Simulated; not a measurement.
**H8OSiSn: reaction (ligand exchange)**

Aim: the minimum-energy path and barrier of the reaction (ligand exchange). The ends are relaxed first, then joined by a nudged elastic band. Meant to form: Sn1–Si7, H11–H2; to break: Sn1–H2, H11–Si7. The start is a guess near the saddle point, from which both ends are pulled out.

Program: an electronic-structure code. Level of theory: RKS PBE0/def2-mTZVP. These are calculated values, not measurements.

## 1. The system as given

Bond lengths: Sn1–H3 1.740 Å, Sn1–H4 1.739 Å, Sn1–O5 1.959 Å, O5–H6 1.010 Å, Sn1–Si7 2.800 Å, Si7–H8 1.460 Å, Si7–H9 1.460 Å, Si7–H10 1.460 Å. Angles: H3–Sn1–H4 109.5°, H3–Sn1–O5 109.5°, H3–Sn1–Si7 178.9°, H4–Sn1–O5 109.5°, H4–Sn1–Si7 69.8°, O5–Sn1–Si7 70.1°, Sn1–O5–H6 109.5°, Sn1–Si7–H8 109.5°, Sn1–Si7–H9 109.5°, Sn1–Si7–H10 109.5°, H8–Si7–H9 109.4°, H8–Si7–H10 109.4°, H9–Si7–H10 109.4°.

Coordinates:

```xyz
11

Sn    0.0000    0.0000    0.0000
H     0.0000    0.0000    2.0900
H     1.6408    0.0000   -0.5794
H    -0.8195    1.4198   -0.5794
O    -0.9232   -1.5994   -0.6527
H    -1.3778   -2.0650    0.1197
Si   -2.6571    0.0085    0.8829
H    -3.4478   -0.9002    0.0578
H    -2.7096   -0.4290    2.2748
H    -3.2015    1.3590    0.7771
H    -1.0228    0.0033    2.1195
```

## 2. Pulling towards end A

Springs on the bonds that form and break draw the guess towards this end; the thresholds are loose.

input.yaml

```yaml
crystal:
  periodic: [false, false, false]
  atoms:
    - { symbol: Sn, position_ang: [0.0, 0.0, 0.0] }
    - { symbol: H, position_ang: [0.0, 0.0, 2.09] }
    - { symbol: H, position_ang: [1.6408, 0.0, -0.5794] }
    - { symbol: H, position_ang: [-0.8195, 1.4198, -0.5794] }
    - { symbol: O, position_ang: [-0.9232, -1.5994, -0.6527] }
    - { symbol: H, position_ang: [-1.3778, -2.065, 0.1197] }
    - { symbol: Si, position_ang: [-2.6571, 0.0085, 0.8829] }
    - { symbol: H, position_ang: [-3.4478, -0.9002, 0.0578] }
    - { symbol: H, position_ang: [-2.7096, -0.429, 2.2748] }
    - { symbol: H, position_ang: [-3.2015, 1.359, 0.7771] }
    - { symbol: H, position_ang: [-1.0228, 0.0033, 2.1195] }
basis:
  gaussian: { orbitals: def2-mTZVP }
hamiltonian:
  xc: pbe0
relax:
  f_tol: 0.15
  max_steps: 25
  restrain:
    - { distance: [0, 6], at: 3.7, k: 30.0 }
    - { distance: [10, 1], at: 1.86, k: 30.0 }
    - { distance: [0, 1], at: 1.74, k: 30.0 }
    - { distance: [10, 6], at: 1.46, k: 30.0 }
output:
  orbitals: {}
```

On the command line:

```sh
> dft run input.yaml --threads 2 --pin off --max-ram 3072MiB --backend cpu --events-out ev --progress --plain --runs-dir out
```

What it wrote, shortened:

```text
Warning: RAYON_NUM_THREADS=2 ignored (pool sized by the plan → 2); use --threads N
[...]
Functional definition: PBE0
[...]
1220 factors; integrals over basis functions are off by at most 7.4e-4 eV
[...]
mean field -15875.72933417 eV, -583.4222920750 hartree, gradient 5.1e-5 eV, S^2 0.000000; 2 other end points of the search recorded, 0 dependent functions left out
[...]
reference -15875.72937575 eV, -583.4222936030 hartree; 26, 26 occupied and 80, 80 virtual orbitals, 1220 factors
[...]
relax step   7: F+E_penalty+E_count = -15880.12497706 eV  Δ(F+E_penalty+E_count) = -3.723e-1 eV  max|allowed force component| = 6.126e-1 eV/Å  E_restraint = 0.01772022 eV  max|allowed force component, restraints' pulls added| = 5.833e-1 eV/Å  Δτ_max = 0.1989 Å  (29 SCF iters, accepted)
  distance Sn 0 - Si 6 = 3.6792 Å
  distance H 10 - H 1 = 1.8797 Å
  distance Sn 0 - H 1 = 1.7334 Å
  distance H 10 - Si 6 = 1.4778 Å
[...]
1220 factors; integrals over basis functions are off by at most 7.1e-4 eV
mean field -15880.28852376 eV, -583.5898392021 hartree, gradient 2.6e-5 eV, S^2 0.000000; 0 other end points of the search recorded, 0 dependent functions left out
[...]
reference -15880.28856542 eV, -583.5898407328 hartree; 26, 26 occupied and 80, 80 virtual orbitals, 1220 factors
```

## 3. The output, continued: pulled along the bonds that form and break, towards end A

The log, continued:

```text
relax step   8: F+E_penalty+E_count = -15880.28852376 eV  Δ(F+E_penalty+E_count) = -1.635e-1 eV  max|allowed force component| = 5.472e-1 eV/Å  E_restraint = 0.00804430 eV  max|allowed force component, restraints' pulls added| = 1.846e-1 eV/Å  Δτ_max = 0.1998 Å  (28 SCF iters, accepted)
  distance Sn 0 - Si 6 = 3.7049 Å
  distance H 10 - H 1 = 1.8771 Å
  distance Sn 0 - H 1 = 1.7305 Å
  distance H 10 - Si 6 = 1.4714 Å
these checks for a lower state are left out or cut short: starts, cluster_reference, orbital_swaps, neighbouring_geometries, increment
1220 factors; integrals over basis functions are off by at most 7.0e-4 eV
mean field -15880.32830564 eV, -583.5913011590 hartree, gradient 2.5e-5 eV, S^2 0.000000; 0 other end points of the search recorded, 0 dependent functions left out
the calculation of the forces begins
reference -15880.32834704 eV, -583.5913026805 hartree; 26, 26 occupied and 80, 80 virtual orbitals, 1220 factors
relax step   9: F+E_penalty+E_count = -15880.32830564 eV  Δ(F+E_penalty+E_count) = -3.978e-2 eV  max|allowed force component| = 7.832e-1 eV/Å  E_restraint = 0.01735153 eV  max|allowed force component, restraints' pulls added| = 2.265e-1 eV/Å  Δτ_max = 0.2000 Å  (27 SCF iters, accepted)
  distance Sn 0 - Si 6 = 3.7219 Å
  distance H 10 - H 1 = 1.8809 Å
  distance Sn 0 - H 1 = 1.7286 Å
  distance H 10 - Si 6 = 1.4706 Å
these checks for a lower state are left out or cut short: starts, cluster_reference, orbital_swaps, neighbouring_geometries, increment
1220 factors; integrals over basis functions are off by at most 6.9e-4 eV
mean field -15880.34398350 eV, -583.5918773098 hartree, gradient 7.4e-6 eV, S^2 0.000000; 0 other end points of the search recorded, 0 dependent functions left out
the calculation of the forces begins
reference -15880.34402445 eV, -583.5918788147 hartree; 26, 26 occupied and 80, 80 virtual orbitals, 1220 factors
relax step  10: F+E_penalty+E_count = -15880.34398350 eV  Δ(F+E_penalty+E_count) = -1.568e-2 eV  max|allowed force component| = 5.947e-1 eV/Å  E_restraint = 0.00834212 eV  max|allowed force component, restraints' pulls added| = 7.612e-2 eV/Å  Δτ_max = 0.2000 Å  (29 SCF iters, accepted)
  distance Sn 0 - Si 6 = 3.7111 Å
  distance H 10 - H 1 = 1.8754 Å
  distance Sn 0 - H 1 = 1.7309 Å
  distance H 10 - Si 6 = 1.4706 Å
these checks for a lower state are left out or cut short: starts, cluster_reference, orbital_swaps, neighbouring_geometries, increment
1220 factors; integrals over basis functions are off by at most 6.8e-4 eV
mean field evaluation 96: about -15880.2857 eV, gradient 8.3e-6 eV
mean field -15880.28574412 eV, -583.5897370522 hartree, gradient 8.8e-6 eV, S^2 0.000000; 0 other end points of the search recorded, 0 dependent functions left out
the calculation of the forces begins
reference -15880.28578491 eV, -583.5897385510 hartree; 26, 26 occupied and 80, 80 virtual orbitals, 1220 factors
relax step  11: F+E_penalty+E_count = -15880.28574412 eV  Δ(F+E_penalty+E_count) = +5.824e-2 eV  max|allowed force component| = 2.371e0 eV/Å  E_restraint = 0.01144025 eV  max|allowed force component, restraints' pulls added| = 2.371e0 eV/Å  Δτ_max = 0.1950 Å  (29 SCF iters, rejected (line search))
  distance Sn 0 - Si 6 = 3.7061 Å
  distance H 10 - H 1 = 1.8805 Å
  distance Sn 0 - H 1 = 1.7320 Å
  distance H 10 - Si 6 = 1.4755 Å
these checks for a lower state are left out or cut short: starts, cluster_reference, orbital_swaps, neighbouring_geometries, increment
1220 factors; integrals over basis functions are off by at most 6.8e-4 eV
mean field -15880.32897520 eV, -583.5913257651 hartree, gradient 1.6e-5 eV, S^2 0.000000; 0 other end points of the search recorded, 0 dependent functions left out
the calculation of the forces begins
reference -15880.32901596 eV, -583.5913272629 hartree; 26, 26 occupied and 80, 80 virtual orbitals, 1220 factors
relax step  12: F+E_penalty+E_count = -15880.32897520 eV  Δ(F+E_penalty+E_count) = +1.501e-2 eV  max|allowed force component| = 7.210e-1 eV/Å  E_restraint = 0.01513727 eV  max|allowed force component, restraints' pulls added| = 7.210e-1 eV/Å  Δτ_max = 0.0951 Å  (29 SCF iters, rejected (line search))
  distance Sn 0 - Si 6 = 3.7107 Å
  distance H 10 - H 1 = 1.8836 Å
  distance Sn 0 - H 1 = 1.7308 Å
  distance H 10 - Si 6 = 1.4759 Å
these checks for a lower state are left out or cut short: starts, cluster_reference, orbital_swaps, neighbouring_geometries, increment
1220 factors; integrals over basis functions are off by at most 6.9e-4 eV
mean field -15880.34949944 eV, -583.5920800169 hartree, gradient 9.0e-6 eV, S^2 0.000000; 0 other end points of the search recorded, 0 dependent functions left out
the calculation of the forces begins
reference -15880.34954027 eV, -583.5920815173 hartree; 26, 26 occupied and 80, 80 virtual orbitals, 1220 factors
relax step  13: F+E_penalty+E_count = -15880.34949944 eV  Δ(F+E_penalty+E_count) = -5.516e-3 eV  max|allowed force component| = 5.712e-1 eV/Å  E_restraint = 0.00725769 eV  max|allowed force component, restraints' pulls added| = 6.403e-2 eV/Å  Δτ_max = 0.0462 Å  (28 SCF iters, accepted)
  distance Sn 0 - Si 6 = 3.7090 Å
  distance H 10 - H 1 = 1.8740 Å
  distance Sn 0 - H 1 = 1.7310 Å
  distance H 10 - Si 6 = 1.4713 Å
1220 factors; integrals over basis functions are off by at most 6.9e-4 eV
mean field evaluation 128: about -15880.3495 eV, gradient 3.7e-5 eV
mean field -15880.34949944 eV, -583.5920800169 hartree, gradient 9.0e-6 eV, S^2 0.000000; 1 other end points of the search recorded, 0 dependent functions left out
the calculation of the forces begins
reference -15880.34954027 eV, -583.5920815173 hartree; 26, 26 occupied and 80, 80 virtual orbitals, 1220 factors
Total energy: -15880.34954027 eV, -583.5920815173 hartree
Atom 0 at     0.362707    -0.028228    -0.097689 Å, force     0.242946     0.002298     0.153635 eV/Å
Atom 1 at     0.278019     0.016452     1.630690 Å, force     0.462321    -0.012779    -0.342690 eV/Å
Atom 2 at     1.940445    -0.000340    -0.745733 Å, force    -0.018498    -0.003954    -0.002891 eV/Å
Atom 3 at    -0.628571     1.230790    -0.713424 Å, force    -0.010313    -0.007743    -0.007327 eV/Å
Atom 4 at    -0.342666    -1.775566    -0.713538 Å, force    -0.052797    -0.028978     0.037792 eV/Å
Atom 5 at    -1.230196    -1.959138    -0.383094 Å, force     0.064029     0.030355    -0.045446 eV/Å
Atom 6 at    -2.975690     0.067891     1.515476 Å, force    -0.571182     0.026635     0.031909 eV/Å
Atom 7 at    -3.159220    -0.892805     0.391562 Å, force     0.008686     0.001333    -0.004621 eV/Å
Atom 8 at    -3.870413    -0.323711     2.635690 Å, force     0.000355    -0.002270    -0.011669 eV/Å
Atom 9 at    -3.323672     1.433111     1.044652 Å, force     0.000472    -0.003839     0.004857 eV/Å
Atom 10 at    -1.569243     0.028546     1.945708 Å, force    -0.126017    -0.001058     0.186452 eV/Å
Dipole moment:    -0.120531     0.289579     0.247386 e Å
```

Wall time 53 s (2 threads of Arm Neoverse V1, shared host); peak memory 0.25 GiB.

The steps of the relaxation:

```tsv
step	energy from step 1 (eV)	largest force component (eV/Å)
1	0.0000	2.3025
2	-0.4326	2.8686
3	-1.1140	4.0356
4	-2.3557	4.0406
5	-3.3697	2.6410
6	-4.0233	1.3918
7	-4.3956	0.6126
8	-4.5592	0.5472
9	-4.5990	0.7832
10	-4.6146	0.5947
11x	-4.5564	2.3710
12x	-4.5996	0.7210
13	-4.6202	0.5712
```

Step 1 is the start. 2 steps were tried and not accepted (marked x). Energies and forces in the table leave out the springs, which the log lists apart; the run stops on the force with the springs' pull added.

After: Bond lengths: Sn1–H2 1.731 Å, Sn1–H3 1.706 Å, Sn1–H4 1.717 Å, Sn1–O5 1.982 Å, O5–H6 0.965 Å, Si7–H8 1.490 Å, Si7–H9 1.486 Å, Si7–H10 1.485 Å, Si7–H11 1.471 Å. Angles: H2–Sn1–H3 115.1°, H2–Sn1–H4 108.1°, H2–Sn1–O5 108.4°, H3–Sn1–H4 112.7°, H3–Sn1–O5 103.0°, H4–Sn1–O5 109.2°, Sn1–O5–H6 112.9°, H8–Si7–H9 108.9°, H8–Si7–H10 108.9°, H8–Si7–H11 108.7°, H9–Si7–H10 109.9°, H9–Si7–H11 110.4°, H10–Si7–H11 109.9°.

Pairs that crossed the distance rule for bonds on the way: came closer Sn1–H2, Si7–H11; moved apart Sn1–Si7.

## 4. Relaxing end A

It starts where the restrained run ended.

input.yaml

```yaml
crystal:
  periodic: [false, false, false]
  atoms:
    - { symbol: Sn, position_ang: [0.362707, -0.028228, -0.097689] }
    - { symbol: H, position_ang: [0.278019, 0.016452, 1.63069] }
    - { symbol: H, position_ang: [1.940445, -0.00034, -0.745733] }
    - { symbol: H, position_ang: [-0.628571, 1.23079, -0.713424] }
    - { symbol: O, position_ang: [-0.342666, -1.775566, -0.713538] }
    - { symbol: H, position_ang: [-1.230196, -1.959138, -0.383094] }
    - { symbol: Si, position_ang: [-2.97569, 0.067891, 1.515476] }
    - { symbol: H, position_ang: [-3.15922, -0.892805, 0.391562] }
    - { symbol: H, position_ang: [-3.870413, -0.323711, 2.63569] }
    - { symbol: H, position_ang: [-3.323672, 1.433111, 1.044652] }
    - { symbol: H, position_ang: [-1.569243, 0.028546, 1.945708] }
basis:
  gaussian: { orbitals: def2-mTZVP }
hamiltonian:
  xc: pbe0
relax:
  f_tol: 0.03
  max_steps: 50
output:
  orbitals: {}
```

On the command line:

```sh
> dft run input.yaml --threads 2 --pin off --max-ram 3072MiB --backend cpu --events-out ev --progress --plain --runs-dir out
```

What it wrote, shortened:

```text
Warning: RAYON_NUM_THREADS=2 ignored (pool sized by the plan → 2); use --threads N
[...]
[... 1 set-up line as earlier in the session ...]
[...]
1220 factors; integrals over basis functions are off by at most 6.8e-4 eV
[...]
mean field -15880.34948404 eV, -583.5920794510 hartree, gradient 3.8e-5 eV, S^2 0.000000; 0 other end points of the search recorded, 0 dependent functions left out
[...]
reference -15880.34952477 eV, -583.5920809477 hartree; 26, 26 occupied and 80, 80 virtual orbitals, 1220 factors
[...]
Atom 6 at    -3.380403     0.135241     1.648926 Å, force     0.015844    -0.007649    -0.006478 eV/Å
Atom 7 at    -3.039984    -0.780136     0.524587 Å, force    -0.000872     0.002477     0.003670 eV/Å
Atom 8 at    -4.358732    -0.534519     2.542334 Å, force    -0.001807     0.005003     0.000523 eV/Å
Atom 9 at    -3.959290     1.386686     1.098947 Å, force    -0.004017    -0.001803     0.004615 eV/Å
Atom 10 at    -2.138277     0.445006     2.404802 Å, force    -0.009491     0.002472    -0.001207 eV/Å
Dipole moment:    -0.122616     0.324668     0.214780 e Å
```

Wall time 67 s (2 threads of Arm Neoverse V1, shared host); peak memory 0.25 GiB.

The steps of the relaxation:

```tsv
step	energy from step 1 (eV)	largest force component (eV/Å)
1	0.0000	0.5711
2	-0.1204	0.1602
3	-0.1675	0.1344
4	-0.2124	0.1509
5	-0.2130	0.2353
6	-0.2212	0.0555
7	-0.2245	0.0766
8x	-0.2241	0.1125
9	-0.2262	0.0235
10	-0.2266	0.0647
11	-0.2271	0.0448
12	-0.2283	0.0054
13	-0.2293	0.0351
14x	-0.2289	0.1341
15	-0.2299	0.0375
16	-0.2300	0.0577
17	-0.2304	0.0377
18	-0.2305	0.0158
```

Step 1 is the start. 2 steps were tried and not accepted (marked x).

After: Bond lengths: Sn1–H2 1.713 Å, Sn1–H3 1.704 Å, Sn1–H4 1.715 Å, Sn1–O5 1.984 Å, O5–H6 0.964 Å, Si7–H8 1.489 Å, Si7–H9 1.485 Å, Si7–H10 1.484 Å, Si7–H11 1.487 Å. Angles: H2–Sn1–H3 112.1°, H2–Sn1–H4 110.9°, H2–Sn1–O5 109.0°, H3–Sn1–H4 112.2°, H3–Sn1–O5 103.4°, H4–Sn1–O5 108.7°, Sn1–O5–H6 112.6°, H8–Si7–H9 109.1°, H8–Si7–H10 109.1°, H8–Si7–H11 108.7°, H9–Si7–H10 110.3°, H9–Si7–H11 109.8°, H10–Si7–H11 109.8°.

## 5. A restrained relaxation towards end B

Springs on the bonds that form and break draw the guess towards this end; the thresholds are loose.

input.yaml

```yaml
crystal:
  periodic: [false, false, false]
  atoms:
    - { symbol: Sn, position_ang: [0.0, 0.0, 0.0] }
    - { symbol: H, position_ang: [0.0, 0.0, 2.09] }
    - { symbol: H, position_ang: [1.6408, 0.0, -0.5794] }
    - { symbol: H, position_ang: [-0.8195, 1.4198, -0.5794] }
    - { symbol: O, position_ang: [-0.9232, -1.5994, -0.6527] }
    - { symbol: H, position_ang: [-1.3778, -2.065, 0.1197] }
    - { symbol: Si, position_ang: [-2.6571, 0.0085, 0.8829] }
    - { symbol: H, position_ang: [-3.4478, -0.9002, 0.0578] }
    - { symbol: H, position_ang: [-2.7096, -0.429, 2.2748] }
    - { symbol: H, position_ang: [-3.2015, 1.359, 0.7771] }
    - { symbol: H, position_ang: [-1.0228, 0.0033, 2.1195] }
basis:
  gaussian: { orbitals: def2-mTZVP }
hamiltonian:
  xc: pbe0
relax:
  f_tol: 0.15
  max_steps: 25
  restrain:
    - { distance: [0, 6], at: 2.5, k: 30.0 }
    - { distance: [10, 1], at: 0.66, k: 30.0 }
    - { distance: [0, 1], at: 2.94, k: 30.0 }
    - { distance: [10, 6], at: 2.66, k: 30.0 }
```

On the command line:

```sh
> dft run input.yaml --threads 2 --pin off --max-ram 3072MiB --backend cpu --events-out ev --progress --plain --runs-dir out
```

What it wrote, shortened:

```text
Warning: RAYON_NUM_THREADS=2 ignored (pool sized by the plan → 2); use --threads N
[...]
[... 1 set-up line as earlier in the session ...]
[...]
1220 factors; integrals over basis functions are off by at most 7.4e-4 eV
[...]
mean field -15875.72933417 eV, -583.4222920750 hartree, gradient 5.1e-5 eV, S^2 0.000000; 2 other end points of the search recorded, 0 dependent functions left out
[...]
reference -15875.72937575 eV, -583.4222936030 hartree; 26, 26 occupied and 80, 80 virtual orbitals, 1220 factors
[...]
  distance Sn 0 - Si 6 = 2.5171 Å
  distance H 10 - H 1 = 0.7133 Å
  distance Sn 0 - H 1 = 2.9494 Å
  distance H 10 - Si 6 = 2.6704 Å
[...]
1220 factors; integrals over basis functions are off by at most 1.8e-3 eV
mean field -15880.35796289 eV, -583.5923910430 hartree, gradient 1.0e-5 eV, S^2 0.000000; 0 other end points of the search recorded, 0 dependent functions left out
[...]
```

(Part 1 of 3 ends here.)
